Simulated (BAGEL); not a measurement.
**doublet [CH4BNO2]+: levels of theory compared**

We compute a comparison of 3 runs (UHF/3-21G, ROHF/6-31G*, UHF/6-31G*) of doublet [CH4BNO2]+. 

The calculation is run with BAGEL 1.2.2.

1 further run of the same task is left out (set aside as unsound or not needed). Runs told in other sessions of the task aren't counted.

## Step 1: The system as given

[CH4BNO2]+ has 9 atoms, charge +1, and is taken as a doublet. As SMILES of the parent species, `NB(O)C=O`. The coordinates come from a PBE0-D4/def2-TZVP relaxation. This is one conformer, not always the lowest. That shape belongs to the parent species and isn't relaxed for this state.

Bond lengths: N1–B2 1.394 Å, B2–O3 1.366 Å, B2–C4 1.605 Å, C4–O5 1.211 Å, N1–H6 1.004 Å, N1–H7 1.007 Å, O3–H8 0.959 Å, C4–H9 1.115 Å. Angles: N1–B2–O3 127.1°, N1–B2–C4 116.4°, O3–B2–C4 116.5°, B2–C4–O5 121.9°, B2–N1–H6 126.7°, B2–N1–H7 118.4°, B2–O3–H8 115.3°, B2–C4–H9 119.0°, O5–C4–H9 119.0°, H6–N1–H7 114.8°.

## Step 2: The energy at UHF/3-21G (density fitting with qzvpp-jkfit) (run 1)

Input file hf.json:

```json
{ "bagel" : [

{
  "title" : "molecule",
  "basis" : "3-21g",
  "df_basis" : "qzvpp-jkfit",
  "angstrom" : true,
  "geometry" : [
    { "atom" : "N", "xyz" : [       0.857700,       0.125300,      -0.929400 ] },
    { "atom" : "B", "xyz" : [      -0.002000,      -0.310300,       0.077200 ] },
    { "atom" : "O", "xyz" : [      -0.163100,      -1.589800,       0.527000 ] },
    { "atom" : "C", "xyz" : [      -0.900700,       0.815700,       0.784900 ] },
    { "atom" : "O", "xyz" : [      -0.838600,       1.980800,       0.462200 ] },
    { "atom" : "H", "xyz" : [       1.485000,      -0.442200,      -1.470700 ] },
    { "atom" : "H", "xyz" : [       0.870800,       1.106500,      -1.157600 ] },
    { "atom" : "H", "xyz" : [       0.382300,      -2.248400,       0.091800 ] },
    { "atom" : "H", "xyz" : [      -1.602800,       0.516100,       1.597600 ] }
  ]
},

{
  "title" : "uhf",
  "charge" : 1,
  "nopen" : 1
},

{
  "title" : "print",
  "file" : "orbitals.molden",
  "orbitals" : true
}

]}
```

Command:

```
$ BAGEL_NUM_THREADS=1 BAGEL hf.json > hf.out
```

The program printed:

```text
* using 1 threads per process

  ===============================================================
  ===============================================================

  *** Geometry ***

  { "atom" : "N", "xyz" : [      1.620818,      0.236783,     -1.756311 ] },
  { "atom" : "B", "xyz" : [     -0.003779,     -0.586382,      0.145887 ] },
  { "atom" : "O", "xyz" : [     -0.308214,     -3.004287,      0.995886 ] },
  { "atom" : "C", "xyz" : [     -1.702076,      1.541450,      1.483246 ] },
  { "atom" : "O", "xyz" : [     -1.584724,      3.743170,      0.873431 ] },
  { "atom" : "H", "xyz" : [      2.806243,     -0.835637,     -2.779220 ] },
  { "atom" : "H", "xyz" : [      1.645574,      2.090982,     -2.187547 ] },
  { "atom" : "H", "xyz" : [      0.722442,     -4.248860,      0.173477 ] },
  { "atom" : "H", "xyz" : [     -3.028853,      0.975288,      3.019026 ] },

  Number of auxiliary basis functions:      453

  Since a DF basis is specified, we compute 2- and 3-index integrals:
    o Being stored without compression. Storage requirement is 0.010 GB

  Number of basis functions:       53
  Number of electrons      :       38

    * METHOD: MOLECULE                             0.12

  *** Open-shell HF ***

  === Nuclear Repulsion ===
   154.9015781389

      * DIIS with orbital gradients will be used.

  === UHF iteration (3-21g) ===
      0       -267.07943365          0.06480942           0.04
      1       -267.21589001          0.05088673           0.04
      2       -267.26089886          0.04009892           0.04
      3       -267.33669774          0.00567137           0.04
      4       -267.34178609          0.00369021           0.04
      5       -267.34843109          0.00174294           0.04
      6       -267.35008256          0.00053563           0.04
      7       -267.35018199          0.00022941           0.04
      8       -267.35024289          0.00009834           0.04
      9       -267.35027660          0.00005742           0.04
     10       -267.35030837          0.00005200           0.04
     11       -267.35033115          0.00003629           0.04
     12       -267.35034983          0.00002449           0.04
     13       -267.35035758          0.00001307           0.04
     14       -267.35035986          0.00000729           0.04
     15       -267.35036073          0.00000336           0.04
     16       -267.35036090          0.00000304           0.04
     17       -267.35036114          0.00000123           0.04
     18       -267.35036117          0.00000073           0.04
     19       -267.35036118          0.00000046           0.04
     20       -267.35036118          0.00000023           0.04
     21       -267.35036118          0.00000011           0.04
     22       -267.35036118          0.00000005           0.04
     23       -267.35036118          0.00000002           0.04
     24       -267.35036118          0.00000002           0.04
     25       -267.35036118          0.00000000           0.04
    * SCF iteration converged.

    * S^2 (UHF) is 0.7921

    * Permanent dipole moment:
           (    0.099722,    -0.423227,    -0.015164) a.u.

    * METHOD: UHF                                  1.09

    * METHOD: PRINT                                0.01

  ===============================================================
```

Run time: 1.4 s. Hardware: 1 thread of Arm Neoverse V2, shared host.

## Step 3: The energy at ROHF/6-31G(d) (density fitting with qzvpp-jkfit, spherical functions) (run 2)

Input file hf.json:

```json
{ "bagel": [

{
  "title": "molecule",
  "basis": "6-31gs.json",
  "df_basis": "qzvpp-jkfit",
  "angstrom": true,
  "geometry": [
    { "atom": "N", "xyz": [       0.857700,       0.125300,      -0.929400 ] },
    { "atom": "B", "xyz": [      -0.002000,      -0.310300,       0.077200 ] },
    { "atom": "O", "xyz": [      -0.163100,      -1.589800,       0.527000 ] },
    { "atom": "C", "xyz": [      -0.900700,       0.815700,       0.784900 ] },
    { "atom": "O", "xyz": [      -0.838600,       1.980800,       0.462200 ] },
    { "atom": "H", "xyz": [       1.485000,      -0.442200,      -1.470700 ] },
    { "atom": "H", "xyz": [       0.870800,       1.106500,      -1.157600 ] },
    { "atom": "H", "xyz": [       0.382300,      -2.248400,       0.091800 ] },
    { "atom": "H", "xyz": [      -1.602800,       0.516100,       1.597600 ] }
  ]
},

{ "title": "rohf", "charge": 1, "nopen": 1 },

{ "title": "print", "file": "orbitals.molden", "orbitals": true }

]}
```

The basis set 6-31G* is read from a file made from the Basis Set Exchange's data (not shown).

Command:

```
$ BAGEL_NUM_THREADS=1 BAGEL hf.json > hf.out
```

The program printed:

```text
* using 1 threads per process

  ===============================================================
  ===============================================================

  *** Geometry ***

  { "atom" : "N", "xyz" : [      1.620818,      0.236783,     -1.756311 ] },
  { "atom" : "B", "xyz" : [     -0.003779,     -0.586382,      0.145887 ] },
  { "atom" : "O", "xyz" : [     -0.308214,     -3.004287,      0.995886 ] },
  { "atom" : "C", "xyz" : [     -1.702076,      1.541450,      1.483246 ] },
  { "atom" : "O", "xyz" : [     -1.584724,      3.743170,      0.873431 ] },
  { "atom" : "H", "xyz" : [      2.806243,     -0.835637,     -2.779220 ] },
  { "atom" : "H", "xyz" : [      1.645574,      2.090982,     -2.187547 ] },
  { "atom" : "H", "xyz" : [      0.722442,     -4.248860,      0.173477 ] },
  { "atom" : "H", "xyz" : [     -3.028853,      0.975288,      3.019026 ] },

  Number of auxiliary basis functions:      453

  Since a DF basis is specified, we compute 2- and 3-index integrals:
    o Being stored without compression. Storage requirement is 0.022 GB

  Number of basis functions:       78
  Number of electrons      :       38

    * METHOD: MOLECULE                             0.16

  *** Open-shell HF ***

  === Nuclear Repulsion ===
   154.9015781389

      * DIIS with orbital gradients will be used.

  === ROHF iteration (6-31gs.json) ===
      0       -268.45217842          0.05479520           0.06
      1       -268.61836859          0.04418592           0.06
      2       -268.67419493          0.03563407           0.06
      3       -268.80033003          0.00517645           0.07
      4       -268.80662048          0.00305522           0.07
      5       -268.81320211          0.00220785           0.07
      6       -268.81743980          0.00079193           0.06
      7       -268.81902729          0.00030540           0.07
      8       -268.81907324          0.00017626           0.06
      9       -268.81901007          0.00007690           0.07
     10       -268.81908287          0.00003510           0.07
     11       -268.81907227          0.00002222           0.07
     12       -268.81907799          0.00001434           0.06
     13       -268.81907902          0.00000688           0.06
     14       -268.81907924          0.00000368           0.06
     15       -268.81907992          0.00000160           0.07
     16       -268.81907925          0.00000094           0.07
     17       -268.81907935          0.00000038           0.07
     18       -268.81907924          0.00000022           0.07
     19       -268.81907920          0.00000014           0.07
     20       -268.81907919          0.00000010           0.07
     21       -268.81907918          0.00000007           0.07
     22       -268.81907918          0.00000003           0.06
     23       -268.81907918          0.00000002           0.06
     24       -268.81907918          0.00000001           0.07
    * SCF iteration converged.

    * S^2 (ROHF) is 0.7500

    * Permanent dipole moment:
           (    0.170365,    -0.474780,    -0.078684) a.u.

    * METHOD: ROHF                                 1.73

    * METHOD: PRINT                                0.01

  ===============================================================
```

Wall time 2 s (1 thread of Arm Neoverse V2, shared host).

## Step 4: The energy at UHF/6-31G(d) (density fitting with qzvpp-jkfit, spherical functions) (run 3)

Input file input.json:

```json
{ "bagel": [

{
  "title": "molecule",
  "basis": "6-31gs.json",
  "df_basis": "qzvpp-jkfit",
  "angstrom": true,
  "geometry": [
    { "atom": "N", "xyz": [    0.857700,    0.125300,   -0.929400 ] },
    { "atom": "B", "xyz": [   -0.002000,   -0.310300,    0.077200 ] },
    { "atom": "O", "xyz": [   -0.163100,   -1.589800,    0.527000 ] },
    { "atom": "C", "xyz": [   -0.900700,    0.815700,    0.784900 ] },
    { "atom": "O", "xyz": [   -0.838600,    1.980800,    0.462200 ] },
    { "atom": "H", "xyz": [    1.485000,   -0.442200,   -1.470700 ] },
    { "atom": "H", "xyz": [    0.870800,    1.106500,   -1.157600 ] },
    { "atom": "H", "xyz": [    0.382300,   -2.248400,    0.091800 ] },
    { "atom": "H", "xyz": [   -1.602800,    0.516100,    1.597600 ] }
  ]
},
{ "title": "uhf", "charge": 1, "nopen": 1 },
{ "title": "print", "file": "orbitals.molden", "orbitals": true }

]}
```

The basis set 6-31G* is read from a file made from the Basis Set Exchange's data (not shown).

Command:

```
$ BAGEL_NUM_THREADS=1 BAGEL input.json > input.out
```

The program printed:

```text
* using 1 threads per process

  ===============================================================
  ===============================================================

  *** Geometry ***

  { "atom" : "N", "xyz" : [      1.620818,      0.236783,     -1.756311 ] },
  { "atom" : "B", "xyz" : [     -0.003779,     -0.586382,      0.145887 ] },
  { "atom" : "O", "xyz" : [     -0.308214,     -3.004287,      0.995886 ] },
  { "atom" : "C", "xyz" : [     -1.702076,      1.541450,      1.483246 ] },
  { "atom" : "O", "xyz" : [     -1.584724,      3.743170,      0.873431 ] },
  { "atom" : "H", "xyz" : [      2.806243,     -0.835637,     -2.779220 ] },
  { "atom" : "H", "xyz" : [      1.645574,      2.090982,     -2.187547 ] },
  { "atom" : "H", "xyz" : [      0.722442,     -4.248860,      0.173477 ] },
  { "atom" : "H", "xyz" : [     -3.028853,      0.975288,      3.019026 ] },

  Number of auxiliary basis functions:      453

  Since a DF basis is specified, we compute 2- and 3-index integrals:
    o Being stored without compression. Storage requirement is 0.022 GB

  Number of basis functions:       78
  Number of electrons      :       38

    * METHOD: MOLECULE                             0.16

  *** Open-shell HF ***

  === Nuclear Repulsion ===
   154.9015781389

      * DIIS with orbital gradients will be used.

  === UHF iteration (6-31gs.json) ===
      0       -268.45217842          0.05479520           0.06
      1       -268.63057997          0.04351977           0.07
      2       -268.69466403          0.03406460           0.06
      3       -268.80973926          0.00451596           0.06
      4       -268.81596540          0.00283681           0.07
      5       -268.82250248          0.00186956           0.06
      6       -268.82638992          0.00059157           0.06
      7       -268.82652690          0.00024531           0.06
      8       -268.82658046          0.00011222           0.06
      9       -268.82660431          0.00005242           0.06
     10       -268.82662104          0.00003834           0.06
     11       -268.82663255          0.00002535           0.07
     12       -268.82664025          0.00001620           0.07
     13       -268.82664429          0.00001075           0.07
     14       -268.82664553          0.00000707           0.07
     15       -268.82664633          0.00000369           0.07
     16       -268.82664645          0.00000294           0.07
     17       -268.82664660          0.00000164           0.06
     18       -268.82664665          0.00000102           0.06
     19       -268.82664667          0.00000068           0.06
     20       -268.82664667          0.00000046           0.06
     21       -268.82664667          0.00000025           0.06
     22       -268.82664667          0.00000013           0.06
     23       -268.82664667          0.00000007           0.06
     24       -268.82664667          0.00000003           0.07
     25       -268.82664667          0.00000002           0.06
     26       -268.82664667          0.00000001           0.06
    * SCF iteration converged.

    * S^2 (UHF) is 0.7845

    * Permanent dipole moment:
           (    0.167789,    -0.478270,    -0.075176) a.u.

    * METHOD: UHF                                  1.85

    * METHOD: PRINT                                0.01

  ===============================================================
```

Wall time 2.2 s (1 thread of Arm Neoverse V2, shared host).

## Step 5: Overview of the runs

| run | level | energy (Eh) | ⟨S²⟩ | wall time |
| --- | --- | --- | --- | --- |
| 1 | UHF/3-21G (density fitting with qzvpp-jkfit) | -267.350361 | 0.792 | 1.4 s |
| 2 | ROHF/6-31G* (density fitting with qzvpp-jkfit, spherical functions) | -268.819079 | 0.750 | 2 s |
| 3 | UHF/6-31G* (density fitting with qzvpp-jkfit, spherical functions) | -268.826647 | 0.784 | 2.2 s |

## Step 6: What came out

```
           quantity          value
run 3: total energy  -268.82665 Eh
        run 3: ⟨S²⟩          0.784
```

All runs together took 5.6 s, the longest 2.2 s.
